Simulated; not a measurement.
# TiAu2: one candidate of a structure search, part 3 of 4

Where does this trial cell of TiAu2 go when cell and atoms are let free?

DFT PBE, scalar-relativistic, plane waves, PAW. Earlier steps stand in the parts before.

### 4 Spin check on a coarse mesh

Contents of input.yaml:

```yaml
crystal:
  lattice:
    - [3.0579977036, 0.0, 0.0]
    - [-1.5289988518, 2.648303696, 0.0]
    - [0.0, 0.0, 6.6567364194]
  atoms:
    - { symbol: Ti, position: [0.0, 0.0, 0.0], spin: 1.0 }
    - { symbol: Au, position: [0.3333333333, 0.6666666667, 0.3177224708] }
    - { symbol: Au, position: [0.6666666667, 0.3333333333, 0.6822775292] }
basis:
  ecutwfc: 420
kpoints:
  mp_grid: { grid: [6, 6, 4] }
hamiltonian:
  xc: pbe
scf:
  occupations: { method: gaussian, width: 0.1 }
  lower_state_search: "off"
output:
  forces: true
  stress: true
  eigenvalues: true
  populations: true
magnetization:
  spin_polarized: true
```

Launch:

```sh
$ dft run input.yaml --threads 1 --pin off --max-ram 2560MiB --backend cpu --events-out ev --progress --plain --runs-dir out
```

Log (excerpt; [...] marks lines left out):

```text
[...]
SCF converged after 20 iterations
Magnetization: -0.0000 μB (25.0000 up, 25.0000 down)
Absolute magnetization: 0.0000 μB (∫|ρ↑−ρ↓|, with the PAW one-centre terms)
Spin contamination: 0.0000 ħ² per cell (⟨S²⟩ above its minimum at these occupations)
[...]
--- Stress (GPa, compression-positive) ---
        0.027214       0.000000       0.000000
        0.000000       0.027214       0.000000
        0.000000       0.000000       0.021701
  P = ⅓ Tr σ = 0.0254 GPa (0.254 kbar)
--- Band table (eV; the first three rows and the last of 48) ---
[...]
--- Löwdin populations: 3 sites ---
  site symbol       q [e]    m [muB]
     0     Ti     11.8047    -0.0000
     1     Au     18.8471     0.0000
     2     Au     18.8471     0.0000
  spilling = 0.010024 (of n_electrons = 50.000000)
```

Wall time 7.3 s (1 thread of Intel Xeon at 2.80GHz (Skylake/Cascade Lake), shared host); peak memory 0.42 GiB.

Per atom:

| atom | Löwdin electrons |
| --- | --- |
| Ti1 | 11.80 |
| Au2 | 18.85 |
| Au3 | 18.85 |

The Löwdin counts miss 0.50 of the 50 electrons, which the atomic orbitals do not span, so they are no charges.

The same cell is solved with trial moments on Ti. The largest site moment that stays is 0.00 μB and the cell's total 0.00 μB. The workflow keeps spin only above 0.25 μB on a site, so the next run goes without spin.

(Part 3 of 4 ends here.)
